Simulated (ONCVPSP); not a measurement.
# Md: related potentials compared

Aim: generate and test one potential in full, then change a few of its settings and see what happens to hardness, ghosts and transferability.

The numbers are computed with ONCVPSP 4.0.1 (revPBE, scalar-relativistic, spin-unpolarised reference atom).

4 further runs of the same task are left out: 2 that didn't finish, 2 set aside as unsound or not needed.

## (1) The design

Typed settings, in words:

```json
{
 "element": "mendelevium (Md, Z = 101)",
 "type": "optimised norm-conserving Vanderbilt (ONCV)",
 "frozen core": "[Xe] 4f14",
 "valence charge": "33",
 "reference configuration": "5d10 5f13 6s2 6p6 (charge +2)",
 "partial waves": "6s: rc 2.15 bohr, ncon 4, nbas 8, qcut 5.4 1/bohr, 2 projectors, debl 3.1 Ha; 6p: rc 2.60 bohr, ncon 3, nbas 6, qcut 6.3 1/bohr, 2 projectors, debl 1.6 Ha; 5d: rc 1.00 bohr, ncon 4, nbas 8, qcut 13.9 1/bohr, 2 projectors, debl 1.6 Ha; 5f: rc 1.20 bohr, ncon 4, nbas 9, qcut 13.3 1/bohr, 2 projectors, debl 1.3 Ha",
 "local potential": "polynomial inside 0.70 bohr (lpopt 3, dvloc0 1 Ha)",
 "core correction": "polynomial model core, fcfact 0.4"
}
```

An earlier all-electron run gives the scale for the radii.

All-electron outer shells of the reference configuration (revPBE, scalar-relativistic, ld1.x):

```csv
shell,level (eV),outermost node (bohr),outermost maximum (bohr)
6s,-76.98,0.65,1.12
6p,-40.13,0.75,1.38
5f,-20.25,0.36,0.81
7s,-15.90,1.46,2.85
6d,-12.88,0.89,2.09
7p,-10.18,1.90,3.85
```

## (2) The first potential

Md.dat

```
# ATOM AND REFERENCE CONFIGURATION
# atsym  z   nc   nv     iexc    psfile
  Md 101.00   12    4  -102130      upf
#
#   n    l    f
    1    0    2.00
    2    0    2.00
    2    1    6.00
    3    0    2.00
    3    1    6.00
    3    2   10.00
    4    0    2.00
    4    1    6.00
    4    2   10.00
    4    3   14.00
    5    0    2.00
    5    1    6.00
    5    2   10.00
    5    3   13.00
    6    0    2.00
    6    1    6.00
#
# PSEUDOPOTENTIAL AND OPTIMIZATION
# lmax
    3
#
#   l,   rc,      ep,       ncon, nbas, qcut
    0    2.15    0.00    4    8    5.40
    1    2.60    0.00    3    6    6.30
    2    1.00    0.00    4    8   13.90
    3    1.20    0.00    4    9   13.30
#
# LOCAL POTENTIAL
# lloc, lpopt,  rc(5),   dvloc0
    4    3    0.70    1.00
#
# VANDERBILT-KLEINMAN-BYLANDER PROJECTORs
# l, nproj, debl
    0    2    3.10
    1    2    1.60
    2    2    1.60
    3    2    1.30
#
# MODEL CORE CHARGE
# icmod, fcfact, rcfact
    1    0.40    0.00
#
# LOG DERIVATIVE ANALYSIS
# epsh1, epsh2, depsh
   -7.00    5.00    0.04
#
# OUTPUT GRID
# rlmax, drl
    6.00    0.01
#
# TEST CONFIGURATIONS
# ncnf
    4
# nvcnf
#   n    l    f
    5
    5    2   10.00
    5    3   13.00
    6    0    2.00
    6    1    6.00
    7    0    2.00
#
    5
    5    2   10.00
    5    3   13.00
    6    0    2.00
    6    1    6.00
    7    0    1.00
#
    4
    5    2   10.00
    5    3   12.00
    6    0    2.00
    6    1    6.00
#
    5
    5    2   10.00
    5    3   12.00
    6    0    2.00
    6    1    6.00
    7    0    2.00
#
```

Started as:

```sh
oncvpsp.x < Md.dat > Md.out
```

The output, Md.out (without the consistency checks and plot data):

```text
ONCVPSP  (Optimized Norm-Conservinng Vanderbilt PSeudopotential)
scalar-relativistic version 4.0.1

#   n    l    f        energy (Ha)
    1    0    2.00    -5.3915209E+03
    2    0    2.00    -1.0464748E+03
    2    1    6.00    -8.3453250E+02
    3    0    2.00    -2.7212964E+02
    3    1    6.00    -2.1461354E+02
    3    2   10.00    -1.7236205E+02
    4    0    2.00    -7.3276614E+01
    4    1    6.00    -5.4599491E+01
    4    2   10.00    -3.8495848E+01
    4    3   14.00    -2.2314617E+01
    5    0    2.00    -1.7274422E+01
    5    1    6.00    -1.1280959E+01
    5    2   10.00    -5.7452473E+00
    5    3   13.00    -7.4403787E-01
    6    0    2.00    -2.8288407E+00
    6    1    6.00    -1.4746788E+00

Reference configufation results
  iterations    28
  all-electron total energy (Ha)   -3.56539927D+04

Begin loop to  construct optimized pseudo wave functions
and semi-local pseudopoentials for all angular momenta

WARNING wellstate: moderately localized bound state found for n= 7 l=  0
WARNING scattering state with energy  0.05000000
WARNING will be used for the first projector

   Wellstate for l =  0  n =  8
     eigenvalue =   0.0500
     asymptotic potential =   0.5500
     half-point radius =  5.2406

Calculating optimized projector #   1

 for l=   0

    Fraction of norm inside rc  0.977776
    Optimizing pswf for qcut=   5.41 a_B^-1,  ecut=  14.61 Ha
    Residual kinetic energy error=  8.83D-06 Ha

    Energy error per electron        Cutoff
         Ha          eV             Ha
         0.01000     0.27211        6.21
         0.00100     0.02721       10.24
         0.00010     0.00272       12.52
         0.00001     0.00027       14.79

Calculating optimized projector #   2

 for l=   0

    Fraction of norm inside rc  0.098498
    Optimizing pswf for qcut=   5.41 a_B^-1,  ecut=  14.61 Ha
    Residual kinetic energy error=  3.18D-05 Ha

    Energy error per electron        Cutoff
         Ha          eV             Ha
         0.01000     0.27211        4.44
         0.00100     0.02721       10.63
         0.00010     0.00272       13.43
         0.00001     0.00027       24.81

WARNING wellstate: moderately localized bound state found for n= 7 l=  1
WARNING scattering state with energy  0.05000000
WARNING will be used for the first projector

   Wellstate for l =  1  n =  8
     eigenvalue =   0.0500
     asymptotic potential =   0.5500
     half-point radius =  7.4386

Calculating optimized projector #   1

 for l=   1

    Fraction of norm inside rc  0.954572
    Optimizing pswf for qcut=   6.29 a_B^-1,  ecut=  19.80 Ha
    Residual kinetic energy error=  1.77D-08 Ha

    Energy error per electron        Cutoff
         Ha          eV             Ha
         0.01000     0.27211        5.20
         0.00100     0.02721        6.74
         0.00010     0.00272        8.04
         0.00001     0.00027       12.70

Calculating optimized projector #   2

 for l=   1

    Fraction of norm inside rc  0.087206
    Optimizing pswf for qcut=   6.29 a_B^-1,  ecut=  19.80 Ha
    Residual kinetic energy error=  6.31D-09 Ha

    Energy error per electron        Cutoff
         Ha          eV             Ha
         0.01000     0.27211        4.19
         0.00100     0.02721        5.82
         0.00010     0.00272       10.57
         0.00001     0.00027       14.02

WARNING wellstate: negative energy specified for n= 6 l=  2
WARNING scattering state with energy  0.25000000
WARNING will be used for the first projector

   Wellstate for l =  2  n =  7
     eigenvalue =   0.2500
     asymptotic potential =   0.7500
     half-point radius =  4.3311

Calculating optimized projector #   1

 for l=   2

    Fraction of norm inside rc  0.866972
    Optimizing pswf for qcut=  13.92 a_B^-1,  ecut=  96.83 Ha
    Residual kinetic energy error=  2.36D-06 Ha

    Energy error per electron        Cutoff
         Ha          eV             Ha
         0.01000     0.27211       52.54
         0.00100     0.02721       62.25
         0.00010     0.00272       69.91
         0.00001     0.00027       76.65

Calculating optimized projector #   2

 for l=   2

    Fraction of norm inside rc  0.015870
    Optimizing pswf for qcut=  13.92 a_B^-1,  ecut=  96.83 Ha
    Residual kinetic energy error=  1.14D-06 Ha

    Energy error per electron        Cutoff
         Ha          eV             Ha
         0.01000     0.27211       39.04
         0.00100     0.02721       51.35
         0.00010     0.00272       61.11
         0.00001     0.00027       69.21

   Wellstate for l =  3  n =  6
     eigenvalue =   0.5560
     asymptotic potential =   1.0560
     half-point radius =  3.1884

Calculating optimized projector #   1

 for l=   3

    Fraction of norm inside rc  0.684881
    Optimizing pswf for qcut=  13.30 a_B^-1,  ecut=  88.46 Ha
    Residual kinetic energy error=  1.27D-05 Ha

    Energy error per electron        Cutoff
         Ha          eV             Ha
         0.01000     0.27211       62.24
         0.00100     0.02721       72.92
         0.00010     0.00272       81.08
         0.00001     0.00027       91.13

Calculating optimized projector #   2

 for l=   3

    Fraction of norm inside rc  0.057979
    Optimizing pswf for qcut=  13.30 a_B^-1,  ecut=  88.46 Ha
    Residual kinetic energy error=  2.74D-06 Ha

    Energy error per electron        Cutoff
         Ha          eV             Ha
         0.01000     0.27211       52.03
         0.00100     0.02721       65.76
         0.00010     0.00272       76.11
         0.00001     0.00027       84.26

Construct Vanderbilt / Kleinmman-Bylander projectors

B matrix Hermiticity error, ll=   0
   1   2   -3.5865E-04

  Orthonormal projector coefficients  2.9006E+01  1.6846E+00

B matrix Hermiticity error, ll=   1
   1   2   -1.2444E-04

  Orthonormal projector coefficients  1.7913E+01  7.2684E-01

B matrix Hermiticity error, ll=   2
   1   2   -1.2231E-03

  Orthonormal projector coefficients  1.7653E+01  3.4626E+00

B matrix Hermiticity error, ll=   3
   1   2    2.6351E-04

  Orthonormal projector coefficients  8.6552E+00 -5.1977E+00

Model core correction analysis
  based on d2Exc/dn_idn_j

d2excae - all-electron derivatives

   -2.548247D-02   -1.613347D-02   -7.873561D-03   -3.597948D-03
   -1.613347D-02   -1.554126D-02   -1.439593D-02   -1.035617D-02
   -7.873488D-03   -1.440127D-02   -2.162895D-02   -1.680522D-02
   -3.597802D-03   -1.036211D-02   -1.678911D-02   -2.012586D-02

d2excps - pseudofunction derivatives with no core correction

   -3.610833D-02   -2.054790D-02   -1.620132D-02   -6.333786D-03
   -2.054799D-02   -1.827123D-02   -1.645846D-02   -1.225404D-02
   -1.620158D-02   -1.646389D-02   -1.810187D-02   -1.496280D-02
   -6.333688D-03   -1.226002D-02   -1.494663D-02   -1.852983D-02

rms 2nd derivative error    4.680442E-03

Polynomial model core charge

d2excps - pseudofunction derivatives with core correction

   -2.474327D-02   -1.617351D-02   -1.201660D-02   -5.462930D-03
   -1.617349D-02   -1.617889D-02   -1.497490D-02   -1.182041D-02
   -1.201660D-02   -1.498033D-02   -1.628540D-02   -1.457873D-02
   -5.462804D-03   -1.182639D-02   -1.456258D-02   -1.841614D-02

rms 2nd derivative error    2.353093E-03

Pseudoatom total energy -488.309851

Diagnostic tests using Vanderbilt-Kleinman-Bylander pseudopotentials
  1 or more projectors used as specified by nproj input data

   l    rcore       rmatch      e in        delta e   norm test  slope test

   0   2.1620452   2.2276896  -2.8288407   0.0000016   1.0002006   1.0001862
   0   2.1620452   2.2276896   0.0500000   0.0000109   1.0001891   1.0001891

   1   2.6025685   2.6815882  -1.4746788  -0.0000001   1.0001216   1.0001196
   1   2.6025685   2.6815882   0.0500000   0.0000133   1.0001378   1.0001378

   2   1.0053638   1.0358888  -5.7452473  -0.0000155   1.0005019   1.0005659
   2   1.0053638   1.0358888   0.2500000   0.0003427   1.0011275   1.0011275

   3   1.2029918   1.2395172  -0.7440379  -0.0000454   1.0003098   1.0002297
   3   1.2029918   1.2395172   0.5559621  -0.0001398   1.0006207   1.0006207

 Testing for bound ghosts
   n   l    E NL Schr. Eq   E Basis Diag.   E Cutoff

       0                      -20.826801     56.78  WARNING - GHOST(-)
   1   0       -2.828839       -2.828734     56.78

       1                      -12.717480     23.15  WARNING - GHOST(-)
   2   1       -1.474679       -1.474489     23.15

   3   2       -5.745263       -5.745250    342.46

   4   3       -0.744083       -0.739573    341.04

 Testing for highly-localized positive-energy ghosts
       l    <radius>/rc     E Basis Diag.   E Cutoff

       0        0.641139        2.893028     56.78  WARNING - GHOST(+)

Test configuration 0

   n   l     f        eae           eps        diff
   1   0  2.0000-5391.52092044
   2   0  2.0000-1046.47482474
   2   1  6.0000 -834.53250299
   3   0  2.0000 -272.12964163
   3   1  6.0000 -214.61354437
   3   2 10.0000 -172.36205059
   4   0  2.0000  -73.27661391
   4   1  6.0000  -54.59949127
   4   2 10.0000  -38.49584829
   4   3 14.0000  -22.31461676
   5   0  2.0000  -17.27442182
   5   1  6.0000  -11.28095937
   5   2 10.0000   -5.74524732   -5.74526282   -1.55D-05
   5   3 13.0000   -0.74403787   -0.74408325   -4.54D-05
   6   0  2.0000   -2.82884075   -2.82883919    1.56D-06
   6   1  6.0000   -1.47467879   -1.47467890   -1.09D-07

    Total energies and differences
      AE_ref= -3.56539927D+04  AE_tst= -3.56539927D+04  dif=  0.00D+00
      PS_ref= -4.88309851D+02  PS_tst= -4.88309851D+02  dif=  1.08D-12
      PSP excitation error= -1.08D-12

Test configuration 1

   n   l     f        eae           eps        diff
   1   0  2.0000-5390.97214720
   2   0  2.0000-1045.92837826
   2   1  6.0000 -833.98605865
   3   0  2.0000 -271.58515117
   3   1  6.0000 -214.06907634
   3   2 10.0000 -171.81754041
   4   0  2.0000  -72.73186524
   4   1  6.0000  -54.05470563
   4   2 10.0000  -37.95108801
   4   3 14.0000  -21.77005786
   5   0  2.0000  -16.72947024
   5   1  6.0000  -10.73554180
   5   2 10.0000   -5.19906219   -5.19724523    1.82D-03
   5   3 13.0000   -0.19702401   -0.19658074    4.43D-04
   6   0  2.0000   -2.27794650   -2.27840020   -4.54D-04
   6   1  6.0000   -0.92718861   -0.92788914   -7.01D-04
   7   0  2.0000   -0.14735633   -0.14743429   -7.80D-05

    Total energies and differences
      AE_ref= -3.56539927D+04  AE_tst= -3.56547033D+04  dif= -7.11D-01
      PS_ref= -4.88309851D+02  PS_tst= -4.89021231D+02  dif= -7.11D-01
      PSP excitation error=  7.61D-04

Test configuration 2

   n   l     f        eae           eps        diff
   1   0  2.0000-5391.22584007
   2   0  2.0000-1046.18119519
   2   1  6.0000 -834.23887702
   3   0  2.0000 -271.83721845
   3   1  6.0000 -214.32113554
   3   2 10.0000 -172.06961588
   4   0  2.0000  -72.98403460
   4   1  6.0000  -54.30689096
   4   2 10.0000  -38.20326448
   4   3 14.0000  -22.02215642
   5   0  2.0000  -16.98173377
   5   1  6.0000  -10.98799686
   5   2 10.0000   -5.45184048   -5.45072230    1.12D-03
   5   3 13.0000   -0.45037554   -0.45015185    2.24D-04
   6   0  2.0000   -2.53289800   -2.53317761   -2.80D-04
   6   1  6.0000   -1.18149539   -1.18195652   -4.61D-04
   7   0  1.0000   -0.35019471   -0.35032029   -1.26D-04

    Total energies and differences
      AE_ref= -3.56539927D+04  AE_tst= -3.56544572D+04  dif= -4.65D-01
      PS_ref= -4.88309851D+02  PS_tst= -4.88774836D+02  dif= -4.65D-01
      PSP excitation error=  4.66D-04

Test configuration 3

   n   l     f        eae           eps        diff
   1   0  2.0000-5392.12336139
   2   0  2.0000-1047.08638883
   2   1  6.0000 -835.14377807
   3   0  2.0000 -272.75062247
   3   1  6.0000 -215.23457540
   3   2 10.0000 -172.98286057
   4   0  2.0000  -73.89622946
   4   1  6.0000  -55.21872913
   4   2 10.0000  -39.11510115
   4   3 14.0000  -22.93489625
   5   0  2.0000  -17.89123710
   5   1  6.0000  -11.89392652
   5   2 10.0000   -6.35075441   -6.34529387    5.46D-03
   5   3 12.0000   -1.31241191   -1.30825114    4.16D-03
   6   0  2.0000   -3.37766045   -3.38304363   -5.38D-03
   6   1  6.0000   -1.97642416   -1.97910358   -2.68D-03

    Total energies and differences
      AE_ref= -3.56539927D+04  AE_tst= -3.56529679D+04  dif=  1.02D+00
      PS_ref= -4.88309851D+02  PS_tst= -4.87288730D+02  dif=  1.02D+00
      PSP excitation error=  3.64D-03

Test configuration 4

   n   l     f        eae           eps        diff
   1   0  2.0000-5391.47966340
   2   0  2.0000-1046.44573871
   2   1  6.0000 -834.50314878
   3   0  2.0000 -272.11235310
   3   1  6.0000 -214.59634666
   3   2 10.0000 -172.34457791
   4   0  2.0000  -73.25791995
   4   1  6.0000  -54.58043741
   4   2 10.0000  -38.47686756
   4   3 14.0000  -22.29687076
   5   0  2.0000  -17.25338406
   5   1  6.0000  -11.25586249
   5   2 10.0000   -5.71242183   -5.70449731    7.92D-03
   5   3 12.0000   -0.67575476   -0.67108270    4.67D-03
   6   0  2.0000   -2.73887384   -2.74413720   -5.26D-03
   6   1  6.0000   -1.34621742   -1.34957576   -3.36D-03
   7   0  2.0000   -0.40771738   -0.40799012   -2.73D-04

    Total energies and differences
      AE_ref= -3.56539927D+04  AE_tst= -3.56542727D+04  dif= -2.80D-01
      PS_ref= -4.88309851D+02  PS_tst= -4.88594971D+02  dif= -2.85D-01
      PSP excitation error=  5.13D-03
```

It took 8.3 s on 1 thread, shared host.

The projector energies used in the s channel were -2.829, 0.050 Ha; the program set a typed value aside. The projector energies used in the p channel were -1.475, 0.050 Ha; the program set a typed value aside. The projector energies used in the d channel were -5.745, 0.250 Ha; the program set a typed value aside.

All-electron and pseudo partial waves u(r) = r·R(r), from the program's wave files:

```tsv
r (bohr)	6s AE	6s PS
0.130	-0.0917	0.1626
0.260	0.2876	0.3231
0.390	-0.4867	0.4778
0.520	-0.5160	0.6210
0.650	0.0064	0.7458
0.780	0.5560	0.8448
0.910	0.9163	0.9114
1.040	1.0746	0.9407
1.170	1.0869	0.9317
1.300	1.0124	0.8876
1.430	0.8955	0.8148
1.560	0.7650	0.7222
1.690	0.6376	0.6197
1.820	0.5218	0.5164
1.950	0.4211	0.4202
2.080	0.3361	0.3360
2.210	0.2659	0.2658
2.340	0.2089	0.2088
2.470	0.1631	0.1631
2.600	0.1268	0.1268
2.730	0.0982	0.0982
2.860	0.0758	0.0758
2.990	0.0584	0.0583
3.120	0.0448	0.0448
3.250	0.0343	0.0343
3.380	0.0263	0.0263
```

Densities times 4π (e/bohr³); a dash where the program caps the true core:

```tsv
r (bohr)	pseudo valence	true core	model core
0.130	4.573	–	298.3
0.390	52.15	–	196.6
0.650	78.12	48.38	48.29
0.910	34.92	5.585	5.585
1.170	13.26	0.4752	0.4752
1.430	5.908	0.03647	0.03647
1.690	2.779	0.002725	0.002725
1.950	1.284	0.0002031	0.0002031
2.210	0.5777	1.52e-05	1.52e-05
2.470	0.2569	1.148e-06	1.148e-06
2.730	0.1147	1e-07	1e-07
2.990	0.05175	0	0
3.250	0.02364	0	0
```

## (3) Transferability, from the output's test configurations

Excitation and ionisation energies from 5d10 5f13 6s2 6p6, with the error of the potential.

| valence configuration | charge | ΔE all-electron (eV) | error AE − PS (meV) |
| --- | --- | --- | --- |
| 5d10 5f13 6s2 6p6 7s2 | 0 | -19.337 | +21 |
| 5d10 5f13 6s2 6p6 7s1 | +1 | -12.640 | +13 |
| 5d10 5f12 6s2 6p6 | +3 | 27.885 | +99 |
| 5d10 5f12 6s2 6p6 7s2 | +1 | -7.619 | +140 |

## (4) Scattering by logarithmic derivatives

Taken from the files of the generation run. The phase is arctan(r·R′/R) of the radial function R, unwrapped, with energies in Ha. A pole is an energy at which the radial function vanishes at the test radius. The pseudo phase is shifted by a multiple of π to meet the all-electron one at the reference energy. Levels narrower than the energy grid can be missing from the poles. The last column is the largest difference on the grid between −0.5 and +0.5 Ha.

| channel | radius (bohr) | reference (Ha) | poles AE | poles PS | window around the reference with phases within 0.05 rad (Ha) | largest difference near zero (rad) |
| --- | --- | --- | --- | --- | --- | --- |
| s | 2.19 | -2.83 | -2.68, 2.96 | -2.68, 2.48, 3.75 | below 2.6 | 0.001 |
| p | 2.63 | -1.47 | -1.32, 2.35 | -1.32, 2.30 | below 3.4 | 0.000 |
| d | 1.02 | -5.75 | -3.29 | -3.29 | the whole range | 0.000 |
| f | 1.22 | -0.74 | 1.23 | 1.23 | the whole range | 0.000 |

Phases (rad) along the scan:

```tsv
E (Ha)	s AE	s PS	p AE	p PS
-6.96	1.409	1.409	1.448	1.448
-6.32	1.396	1.396	1.440	1.440
-5.68	1.379	1.379	1.430	1.430
-5.04	1.356	1.356	1.418	1.418
-4.40	1.319	1.319	1.402	1.402
-3.76	1.242	1.242	1.379	1.379
-3.12	0.616	0.615	1.343	1.343
-2.48	-1.683	-1.684	1.271	1.271
-1.84	-1.850	-1.850	0.902	0.902
-1.20	-2.035	-2.036	-1.664	-1.664
-0.56	-2.535	-2.536	-1.961	-1.961
0.08	-3.808	-3.808	-2.946	-2.946
0.72	-4.363	-4.364	-4.324	-4.325
1.36	-4.542	-4.546	-4.575	-4.577
2.00	-4.631	-4.643	-4.675	-4.678
2.64	-4.688	-4.755	-4.742	-4.751
3.28	-4.735	-7.791	-4.813	-4.846
3.92	-4.781	-7.869	-4.940	-5.256
4.56	-4.837	-7.916	-5.594	-7.596
```

## (5) Convergence and ghost test

Read off the output, the cutoffs (Ha) at which the residual kinetic energy of the hardest occupied pseudo-wave falls to 1 and 0.1 mHa per electron: 73 Ha and 81 Ha.

The program's own ghost test: GHOST(-) flagged for s at -566.7 eV, p at -346.1 eV; GHOST(+) flagged for s at 78.7 eV.

Cutoff (Ha) at which the first wave of each channel reaches a given error (Ha per electron):

```tsv
error	s	p	d	f
1.0e-02	6.2	5.2	52.5	62.2
3.2e-03	8.6	6.1	57.7	68.2
1.0e-03	10.2	6.7	62.2	72.9
3.2e-04	11.3	7.4	66.4	77.4
1.0e-04	12.5	8.0	69.9	81.1
3.2e-05	13.6	10.3	73.3	85.4
1.0e-05	14.8	12.7	76.6	91.1
```

[end of part 1 of 3]
